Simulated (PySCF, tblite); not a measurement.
# C3H10BFSi, a cluster of ions as drawn: infrared bands, interaction energy, NMR shifts and K edges, part 3 of 3

tblite 0.8.0 and PySCF 2.14.0. Atoms count from 0, parts from 1.

## Step 8: NMR shieldings: B97-2/6-311+G(2d,p)

The job: settings as JSON, then the geometry in Å.

```
{"job": {"kind": "nmr", "xc": "B97-2", "basis": "6-311+G(2d,p)", "pop": false, "scf": {"damp": 0.3}, "grid": 3}, "charge": 0, "multiplicity": 1, "parts": [{"atoms": "0-10", "charge": 1, "multiplicity": 1}, {"atoms": "11-15", "charge": -1, "multiplicity": 1}]}
C      1.162398    -0.415120    -0.354499
C      0.234448     0.415597    -0.811670
Si    -1.512426     0.587015    -0.131610
C     -1.666989    -0.307576     1.564231
F     -1.361677    -1.648093     1.436368
H      2.144451    -0.482666    -0.797898
H      0.980702    -1.071450     0.480358
H      0.480937     1.040474    -1.663205
H     -1.843503     1.997389     0.121621
H     -2.682215    -0.262763     1.966296
H     -0.980958     0.091020     2.316728
B     -3.619769    -0.640310    -2.228354
H     -3.054591    -0.231460    -3.168393
H     -4.543157    -0.044087    -1.825392
H     -3.507954    -1.769986    -1.948940
H     -2.495444    -0.030863    -1.069544
```

Method: GIAO B97-2/6-311+G(2d,p) NMR shielding, non-relativistic, gas phase.

Output:

```text
damping 0.30 in the first 6 cycles
final grid: 187928 points
cycle   1  E = -534.3883125955  dE =  1.001e-01  |g| = 5.583e-01  |ddm| = 3.051e+00
cycle   2  E = -534.4266594743  dE = -3.835e-02  |g| = 4.002e-01  |ddm| = 6.265e-01
cycle   3  E = -534.4388063269  dE = -1.215e-02  |g| = 3.082e-01  |ddm| = 4.196e-01
cycle   4  E = -534.4444194617  dE = -5.613e-03  |g| = 2.488e-01  |ddm| = 3.012e-01
cycle   5  E = -534.4478289845  dE = -3.410e-03  |g| = 2.016e-01  |ddm| = 2.383e-01
cycle   6  E = -534.4377577933  dE =  1.007e-02  |g| = 3.268e-01  |ddm| = 2.785e-01
cycle   7  E = -534.4158875706  dE =  2.187e-02  |g| = 5.084e-01  |ddm| = 4.208e-01
cycle   8  E = -534.4538950933  dE = -3.801e-02  |g| = 1.064e-02  |ddm| = 2.415e-01
cycle   9  E = -534.4538994037  dE = -4.310e-06  |g| = 9.070e-03  |ddm| = 1.248e-02
cycle  10  E = -534.4539205325  dE = -2.113e-05  |g| = 1.283e-03  |ddm| = 6.250e-03
cycle  11  E = -534.4539209376  dE = -4.051e-07  |g| = 4.255e-04  |ddm| = 1.302e-03
cycle  12  E = -534.4539209796  dE = -4.203e-08  |g| = 3.076e-05  |ddm| = 3.223e-04
cycle  13  E = -534.4539209799  dE = -2.144e-10  |g| = 1.049e-05  |ddm| = 3.981e-05
converged SCF energy = -534.4539209799

GIAO shielding tensors (ppm)
atom      isotropic    diamagn.    paramagn.     s11        s22        s33       span
  0 C       46.489     258.349    -211.861    -75.374     44.083    170.757    246.131
  1 C       58.536     255.219    -196.683    -50.922     49.101    177.429    228.351
  2 Si     378.354     880.668    -502.314    339.783    391.149    404.130     64.346
  3 C      109.950     242.648    -132.698     63.021     86.124    180.706    117.685
  4 F      463.738     463.301       0.437    403.827    476.547    510.839    107.012
  5 H       25.367      31.585      -6.218     22.563     25.068     28.470      5.908
  6 H       25.403      34.445      -9.042     22.631     24.078     29.501      6.870
  7 H       25.690      31.625      -5.934     24.084     25.271     27.717      3.633
  8 H       27.305      29.268      -1.963     24.944     25.279     31.692      6.748
  9 H       26.941      29.819      -2.879     23.172     26.619     31.031      7.859
 10 H       26.835      30.631      -3.796     23.388     26.373     30.745      7.357
 11 B       64.779     191.671    -126.892     20.416     21.040    152.881    132.465
 12 H       26.501      29.968      -3.467     21.247     26.361     31.894     10.647
 13 H       26.464      29.208      -2.744     21.159     26.535     31.699     10.540
 14 H       26.383      30.201      -3.818     20.962     26.364     31.824     10.862
 15 H       32.266      34.971      -2.705     29.235     30.510     37.054      7.819

== part 1 alone, relaxed ==
damping 0.30 in the first 6 cycles
final grid: 134648 points
cycle   1  E = -506.8673314271  dE =  5.908e-01  |g| = 5.726e-01  |ddm| = 2.685e+00
cycle   2  E = -506.8922288246  dE = -2.490e-02  |g| = 4.856e-01  |ddm| = 7.830e-01
cycle   3  E = -506.9046408585  dE = -1.241e-02  |g| = 4.229e-01  |ddm| = 5.776e-01
cycle   4  E = -506.9113471893  dE = -6.706e-03  |g| = 3.755e-01  |ddm| = 4.848e-01
cycle   5  E = -506.9170218824  dE = -5.675e-03  |g| = 3.373e-01  |ddm| = 4.344e-01
cycle   6  E = -506.8635612583  dE =  5.346e-02  |g| = 5.880e-01  |ddm| = 5.814e-01
cycle   7  E = -506.7219775997  dE =  1.416e-01  |g| = 1.007e+00  |ddm| = 9.567e-01
cycle   8  E = -506.9389107554  dE = -2.169e-01  |g| = 9.855e-02  |ddm| = 5.763e-01
cycle   9  E = -506.9409150141  dE = -2.004e-03  |g| = 3.421e-02  |ddm| = 8.002e-02
cycle  10  E = -506.9412143365  dE = -2.993e-04  |g| = 7.104e-03  |ddm| = 2.709e-02
cycle  11  E = -506.9412299258  dE = -1.559e-05  |g| = 2.529e-03  |ddm| = 8.228e-03
cycle  12  E = -506.9412312491  dE = -1.323e-06  |g| = 5.121e-04  |ddm| = 1.815e-03
cycle  13  E = -506.9412313139  dE = -6.483e-08  |g| = 1.937e-04  |ddm| = 4.952e-04
cycle  14  E = -506.9412313246  dE = -1.071e-08  |g| = 4.971e-05  |ddm| = 2.071e-04
cycle  15  E = -506.9412313252  dE = -5.675e-10  |g| = 1.330e-05  |ddm| = 4.701e-05
converged SCF energy = -506.9412313252

GIAO shielding tensors (ppm)
atom      isotropic    diamagn.    paramagn.     s11        s22        s33       span
  0 C        8.341     256.497    -248.156   -118.962    -30.054    174.038    293.001
  1 C       53.816     252.364    -198.548    -43.818     37.294    167.972    211.790
  2 Si      62.515     880.109    -817.594   -159.705     16.360    330.890    490.595
  3 C       94.938     243.966    -149.028     65.658     73.238    145.918     80.261
  4 F      441.802     467.190     -25.388    367.314    474.664    483.428    116.114
  5 H       23.258      27.754      -4.496     19.520     23.860     26.394      6.874
  6 H       23.255      31.683      -8.428     19.522     22.603     27.639      8.118
  7 H       24.175      27.433      -3.258     22.835     23.397     26.293      3.459
  8 H       23.990      26.983      -2.994     22.494     22.660     26.815      4.320
  9 H       25.468      28.227      -2.759     22.326     24.505     29.573      7.247
 10 H       25.472      28.210      -2.738     22.330     24.509     29.577      7.247

== part 2 alone, relaxed ==
damping 0.30 in the first 6 cycles
final grid: 53280 points
cycle   1  E = -27.1762961310  dE = -2.483e-01  |g| = 4.111e-01  |ddm| = 1.341e+00
cycle   2  E = -27.2415629139  dE = -6.527e-02  |g| = 1.826e-01  |ddm| = 6.243e-01
cycle   3  E = -27.2502887214  dE = -8.726e-03  |g| = 6.585e-02  |ddm| = 1.928e-01
cycle   4  E = -27.2517339403  dE = -1.445e-03  |g| = 3.166e-02  |ddm| = 1.046e-01
cycle   5  E = -27.2520069447  dE = -2.730e-04  |g| = 1.316e-02  |ddm| = 3.739e-02
cycle   6  E = -27.2519992171  dE =  7.728e-06  |g| = 1.428e-02  |ddm| = 2.795e-02
cycle   7  E = -27.2519898050  dE =  9.412e-06  |g| = 1.520e-02  |ddm| = 2.718e-02
cycle   8  E = -27.2520728816  dE = -8.308e-05  |g| = 2.023e-05  |ddm| = 1.403e-02
cycle   9  E = -27.2520728818  dE = -1.990e-10  |g| = 3.761e-06  |ddm| = 4.520e-05
converged SCF energy = -27.2520728818

GIAO shielding tensors (ppm)
atom      isotropic    diamagn.    paramagn.     s11        s22        s33       span
  0 B      158.213     188.279     -30.066    158.199    158.210    158.230      0.031
  1 H       32.340      30.770       1.570     31.056     31.057     34.907      3.851
  2 H       32.340      30.770       1.570     31.056     31.057     34.907      3.851
  3 H       32.339      30.769       1.570     31.055     31.057     34.906      3.851
  4 H       32.338      30.768       1.571     31.055     31.055     34.905      3.850
```

Run time: 2.2 min. Hardware: 1 thread of Intel Xeon Platinum 8259CL at 2.50GHz, shared host; peak memory 0.91 GiB.

In short: δ C0 141.9, C1 129.9, C3 78.5, Si2 -31.3, H5 6.72, H6 6.69 ppm.

## Step 9: Counterpoise and decomposition: M06-2X/STO-3G

Same as in step 8 but for these lines:

```diff
@@ -1,2 +1,2 @@
-{"job": {"kind": "nmr", "xc": "B97-2", "basis": "6-311+G(2d,p)", "pop": false, "scf": {"damp": 0.3}, "grid": 3}, "charge": 0, "multiplicity": 1, "parts": [{"atoms": "0-10", "charge": 1, "multiplicity": 1}, {"atoms": "11-15", "charge": -1, "multiplicity": 1}]}
+{"job": {"kind": "inter", "xc": "M06-2X", "basis": "STO-3G", "scf": {"level_shift": 0.2, "guess": "sap"}}, "charge": 0, "multiplicity": 1, "parts": [{"atoms": "0-10", "charge": 1, "multiplicity": 1}, {"atoms": "11-15", "charge": -1, "multiplicity": 1}]}
 C      1.162398    -0.415120    -0.354499
```

Method: M06-2X/STO-3G interaction energy, counterpoise and uncorrected, gas phase.

Output:

```text
part 1, own basis, geometry of the cluster
final grid: 89392 points
cycle   1  E = -499.9077014452  dE = -3.420e-01  |g| = 1.320e+00  |ddm| = 4.076e+00
cycle   2  E = -499.6112459938  dE =  2.965e-01  |g| = 1.684e+00  |ddm| = 3.702e+00
cycle   3  E = -500.5831660477  dE = -9.719e-01  |g| = 5.120e-01  |ddm| = 1.800e+00
cycle   4  E = -500.7033820020  dE = -1.202e-01  |g| = 1.872e-01  |ddm| = 7.422e-01
cycle   5  E = -500.7233592689  dE = -1.998e-02  |g| = 7.372e-02  |ddm| = 3.198e-01
cycle   6  E = -500.7270058640  dE = -3.647e-03  |g| = 3.066e-02  |ddm| = 1.451e-01
cycle   7  E = -500.7277947373  dE = -7.889e-04  |g| = 1.210e-02  |ddm| = 7.038e-02
cycle   8  E = -500.7280025666  dE = -2.078e-04  |g| = 5.846e-03  |ddm| = 4.102e-02
cycle   9  E = -500.7280724299  dE = -6.986e-05  |g| = 3.467e-03  |ddm| = 2.498e-02
cycle  10  E = -500.7281050658  dE = -3.264e-05  |g| = 2.168e-03  |ddm| = 1.981e-02
cycle  11  E = -500.7281169150  dE = -1.185e-05  |g| = 1.207e-03  |ddm| = 1.199e-02
cycle  12  E = -500.7281211803  dE = -4.265e-06  |g| = 7.456e-04  |ddm| = 7.951e-03
cycle  13  E = -500.7281225349  dE = -1.355e-06  |g| = 4.184e-04  |ddm| = 4.611e-03
cycle  14  E = -500.7281228951  dE = -3.602e-07  |g| = 2.453e-04  |ddm| = 2.300e-03
cycle  15  E = -500.7281230054  dE = -1.104e-07  |g| = 1.294e-04  |ddm| = 1.287e-03
cycle  16  E = -500.7281230356  dE = -3.015e-08  |g| = 7.004e-05  |ddm| = 6.744e-04
cycle  17  E = -500.7281230439  dE = -8.286e-09  |g| = 3.446e-05  |ddm| = 3.526e-04
cycle  18  E = -500.7281230460  dE = -2.139e-09  |g| = 1.797e-05  |ddm| = 1.808e-04
cycle  19  E = -500.7281230466  dE = -5.610e-10  |g| = 8.915e-06  |ddm| = 9.241e-05
level shift removed, Fock matrix diagonalised once more
converged SCF energy = -500.7281230466

part 2, own basis, geometry of the cluster
final grid: 32696 points
cycle   1  E = -26.6784568963  dE = -5.319e-01  |g| = 3.757e-01  |ddm| = 2.232e+00
cycle   2  E = -26.7320748418  dE = -5.362e-02  |g| = 1.146e-01  |ddm| = 7.483e-01
cycle   3  E = -26.7370620313  dE = -4.987e-03  |g| = 2.348e-02  |ddm| = 1.306e-01
cycle   4  E = -26.7373099876  dE = -2.480e-04  |g| = 4.134e-03  |ddm| = 3.058e-02
cycle   5  E = -26.7373183216  dE = -8.334e-06  |g| = 1.114e-03  |ddm| = 5.418e-03
cycle   6  E = -26.7373189693  dE = -6.478e-07  |g| = 3.151e-04  |ddm| = 1.537e-03
cycle   7  E = -26.7373190223  dE = -5.293e-08  |g| = 8.959e-05  |ddm| = 4.331e-04
cycle   8  E = -26.7373190267  dE = -4.380e-09  |g| = 2.500e-05  |ddm| = 1.251e-04
cycle   9  E = -26.7373190270  dE = -3.448e-10  |g| = 7.264e-06  |ddm| = 3.492e-05
level shift removed, Fock matrix diagonalised once more
converged SCF energy = -26.7373190270

part 1, own basis, relaxed alone
final grid: 89392 points
cycle   1  E = -500.6678407322  dE = -6.179e-01  |g| = 5.434e-01  |ddm| = 2.806e+00
cycle   2  E = -500.7491720352  dE = -8.133e-02  |g| = 2.174e-01  |ddm| = 9.968e-01
cycle   3  E = -500.7634922225  dE = -1.432e-02  |g| = 4.254e-02  |ddm| = 2.364e-01
cycle   4  E = -500.7642044586  dE = -7.122e-04  |g| = 9.570e-03  |ddm| = 6.233e-02
cycle   5  E = -500.7642590576  dE = -5.460e-05  |g| = 3.011e-03  |ddm| = 2.137e-02
cycle   6  E = -500.7642659561  dE = -6.899e-06  |g| = 1.091e-03  |ddm| = 7.379e-03
cycle   7  E = -500.7642672818  dE = -1.326e-06  |g| = 4.303e-04  |ddm| = 3.392e-03
cycle   8  E = -500.7642675663  dE = -2.846e-07  |g| = 1.679e-04  |ddm| = 1.717e-03
cycle   9  E = -500.7642676166  dE = -5.025e-08  |g| = 7.300e-05  |ddm| = 7.059e-04
cycle  10  E = -500.7642676259  dE = -9.295e-09  |g| = 3.360e-05  |ddm| = 2.929e-04
cycle  11  E = -500.7642676278  dE = -1.888e-09  |g| = 1.696e-05  |ddm| = 1.327e-04
cycle  12  E = -500.7642676282  dE = -3.972e-10  |g| = 7.248e-06  |ddm| = 5.946e-05
level shift removed, Fock matrix diagonalised once more
converged SCF energy = -500.7642676282

part 2, own basis, relaxed alone
final grid: 32696 points
cycle   1  E = -26.7995051994  dE = -4.120e-01  |g| = 2.347e-01  |ddm| = 1.836e+00
cycle   2  E = -26.8172990627  dE = -1.779e-02  |g| = 4.269e-02  |ddm| = 3.926e-01
cycle   3  E = -26.8179547939  dE = -6.557e-04  |g| = 6.525e-03  |ddm| = 5.302e-02
cycle   4  E = -26.8179722566  dE = -1.746e-05  |g| = 1.225e-03  |ddm| = 8.892e-03
cycle   5  E = -26.8179728740  dE = -6.174e-07  |g| = 2.311e-04  |ddm| = 1.679e-03
cycle   6  E = -26.8179728959  dE = -2.192e-08  |g| = 4.317e-05  |ddm| = 3.160e-04
cycle   7  E = -26.8179728967  dE = -7.609e-10  |g| = 8.053e-06  |ddm| = 5.873e-05
level shift removed, Fock matrix diagonalised once more
converged SCF energy = -26.8179728967

cluster
final grid: 122088 points
cycle   1  E = -527.8006530446  dE = -8.918e-01  |g| = 5.592e-01  |ddm| = 3.037e+00
cycle   2  E = -527.8780720373  dE = -7.742e-02  |g| = 2.549e-01  |ddm| = 9.907e-01
cycle   3  E = -527.8971432737  dE = -1.907e-02  |g| = 4.341e-02  |ddm| = 2.714e-01
cycle   4  E = -527.8978521721  dE = -7.089e-04  |g| = 9.279e-03  |ddm| = 5.997e-02
cycle   5  E = -527.8979176800  dE = -6.551e-05  |g| = 3.673e-03  |ddm| = 2.127e-02
cycle   6  E = -527.8979299558  dE = -1.228e-05  |g| = 1.258e-03  |ddm| = 9.504e-03
cycle   7  E = -527.8979320561  dE = -2.100e-06  |g| = 4.798e-04  |ddm| = 4.266e-03
cycle   8  E = -527.8979323868  dE = -3.307e-07  |g| = 1.971e-04  |ddm| = 1.707e-03
cycle   9  E = -527.8979324403  dE = -5.350e-08  |g| = 7.152e-05  |ddm| = 6.948e-04
cycle  10  E = -527.8979324478  dE = -7.490e-09  |g| = 2.569e-05  |ddm| = 2.597e-04
cycle  11  E = -527.8979324488  dE = -1.032e-09  |g| = 1.004e-05  |ddm| = 9.579e-05
cycle  12  E = -527.8979324490  dE = -1.514e-10  |g| = 3.700e-06  |ddm| = 3.682e-05
level shift removed, Fock matrix diagonalised once more
converged SCF energy = -527.8979324490

part 1 in the basis of the cluster
final grid: 122088 points
cycle   1  E = -500.7328154242  dE = -4.692e-03  |g| = 1.782e-02  |ddm| = 9.822e-02
cycle   2  E = -500.7328965501  dE = -8.113e-05  |g| = 3.144e-03  |ddm| = 1.478e-02
cycle   3  E = -500.7329042528  dE = -7.703e-06  |g| = 1.105e-03  |ddm| = 4.950e-03
cycle   4  E = -500.7329063277  dE = -2.075e-06  |g| = 5.977e-04  |ddm| = 3.403e-03
cycle   5  E = -500.7329071995  dE = -8.718e-07  |g| = 3.755e-04  |ddm| = 2.829e-03
cycle   6  E = -500.7329075469  dE = -3.474e-07  |g| = 2.126e-04  |ddm| = 1.871e-03
cycle   7  E = -500.7329076769  dE = -1.300e-07  |g| = 1.420e-04  |ddm| = 1.266e-03
cycle   8  E = -500.7329077202  dE = -4.331e-08  |g| = 8.124e-05  |ddm| = 7.117e-04
cycle   9  E = -500.7329077346  dE = -1.443e-08  |g| = 5.110e-05  |ddm| = 4.294e-04
cycle  10  E = -500.7329077393  dE = -4.726e-09  |g| = 2.892e-05  |ddm| = 2.458e-04
cycle  11  E = -500.7329077408  dE = -1.480e-09  |g| = 1.523e-05  |ddm| = 1.404e-04
cycle  12  E = -500.7329077412  dE = -4.241e-10  |g| = 8.220e-06  |ddm| = 7.641e-05
level shift removed, Fock matrix diagonalised once more
converged SCF energy = -500.7329077412

part 2 in the basis of the cluster
final grid: 122088 points
cycle   1  E = -26.7704598588  dE = -3.316e-02  |g| = 6.859e-02  |ddm| = 4.122e-01
cycle   2  E = -26.7756320085  dE = -5.172e-03  |g| = 3.007e-02  |ddm| = 1.400e-01
cycle   3  E = -26.7768189394  dE = -1.187e-03  |g| = 1.314e-02  |ddm| = 6.579e-02
cycle   4  E = -26.7770478077  dE = -2.289e-04  |g| = 5.623e-03  |ddm| = 2.592e-02
cycle   5  E = -26.7770862368  dE = -3.843e-05  |g| = 2.493e-03  |ddm| = 1.086e-02
cycle   6  E = -26.7770929107  dE = -6.674e-06  |g| = 9.134e-04  |ddm| = 4.217e-03
cycle   7  E = -26.7770941086  dE = -1.198e-06  |g| = 3.968e-04  |ddm| = 1.866e-03
cycle   8  E = -26.7770942950  dE = -1.864e-07  |g| = 1.627e-04  |ddm| = 7.187e-04
cycle   9  E = -26.7770943238  dE = -2.880e-08  |g| = 6.029e-05  |ddm| = 2.724e-04
cycle  10  E = -26.7770943281  dE = -4.279e-09  |g| = 2.593e-05  |ddm| = 1.063e-04
cycle  11  E = -26.7770943287  dE = -6.512e-10  |g| = 8.708e-06  |ddm| = 4.164e-05
level shift removed, Fock matrix diagonalised once more
converged SCF energy = -26.7770943287

Interaction energy (kcal/mol)
  counterpoise     -243.430
  uncorrected      -271.405
  dispersion part     0.000
  deformation        73.292
  binding          -170.138

Decomposition of the uncorrected value (kcal/mol)
  electrostatic    -156.733
  Pauli              69.054
  orbital          -183.727
  dispersion          0.000

Charge of each part in the cluster: 0.593 -0.593
```

Wall time 28 s (1 thread of Intel Xeon Platinum 8259CL at 2.50GHz, shared host); peak memory 0.5 GiB.

A minimal basis is unusable here, so the run is left out of the summary.

## Step 10: Comparing the runs

Energies in kcal/mol, with wall time:

```tsv
run	counterpoise	BSSE	electrostatic	Pauli	orbital	dispersion	time
PBE0-D3(BJ)/def2-SVPD	-213.5	2.87	-192.1	124.1	-147.2	-1.17	90 s
PBE0-D4/def2-SVPD	-213.4	2.87	-192.1	124.1	-147.2	-1.02	85 s
```

## Step 11: Comparing the runs: NMR shifts

Shifts (ppm) of some atoms, chosen among heavy atoms and hydrogens apart, with basis size and wall time:

```tsv
run	C0	C1	C3	H8	H15	Si2	F4	functions	time
PBE0/pcSseg-1	149.2	135.1	79.7	4.59	-0.67	-29.7	-300.6	159	55 s
B97-2/6-311+G(2d,p)	141.9	129.9	78.5	4.79	-0.18	-31.3	-293.6	230	2.2 min
```

## Step 12: Summary of results

This closing draws on all 3 parts.

```
                                                   quantity                                                            value
                                  binding energy (GFN2-xTB)     -159.8 kcal/mol (rough: tight binding is poor for bare ions)
                  strongest single infrared mode (GFN2-xTB)                                                        2006 cm⁻¹
   interaction energy, counterpoise (PBE0-D3(BJ)/def2-SVPD)                                                  -213.5 kcal/mol
                                        superposition error                                                    2.87 kcal/mol
                          binding energy (with deformation)                                                  -162.9 kcal/mol
            ΔG of binding, 298 K, 1 atm (xTB thermal terms)                                                  -152.3 kcal/mol
                     13C shifts against TMS (PBE0/pcSseg-1)                                           149.2, 135.1, 79.7 ppm
                      1H shifts against TMS (PBE0/pcSseg-1)  6.76, 6.66, 6.36, 5.88, 5.78, 5.76, 5.28, 5.25, 4.59, -0.67 ppm
                    29Si shifts against TMS (PBE0/pcSseg-1)                                                        -29.7 ppm
                   19F shifts against CFCl3 (PBE0/pcSseg-1)                                                       -300.6 ppm
                11B shifts against BF3·OEt2 (PBE0/pcSseg-1)                                                         44.2 ppm
                                                   B K edge            first line 185.29 eV, strongest 185.29 eV (f = 0.087)
                                                   C K edge            first line 282.07 eV, strongest 282.07 eV (f = 0.062)
                                                   F K edge            first line 684.63 eV, strongest 684.63 eV (f = 0.028)
range of the interaction energy over the runs of this table                                        -213.5 to -213.4 kcal/mol
                                   range of the shift of C0                                               141.9 to 149.2 ppm
                                                       runs                8, of which 0 failed and 1 ended on unsound input
```

In words: Bonds broke on relaxing, so the results belong to the rearranged structure. New bonds formed on relaxing, so the results belong to the rearranged structure. At its xTB geometry the search ends with the contact Si2···H15 (bond, 1.49 Å); 4 starts can't prove it the lowest minimum. No mode is imaginary at GFN2-xTB; the softest lies at 16 cm⁻¹. At this geometry H15 has moved to Si2 of another part (1.49 Å), so this energy is mostly that of cutting a chemical bond between strained fragments, not an intermolecular interaction. The parts are strongly deformed in the cluster, so the interaction energy holds bonds cut by the partition and is not to be read as the attraction of intact molecules. With harmonic xTB thermal terms the free energy of binding in the gas phase is about -152.3 kcal/mol; soft modes make that rough. The geometry is that of tight binding, not a minimum at this level, so the binding values are rough. Absolute edge energies from this method are off by several eV; spacings are better. The interaction energy runs from -213.5 (PBE0-D3(BJ)/def2-SVPD) to -213.4 kcal/mol (PBE0-D4/def2-SVPD).
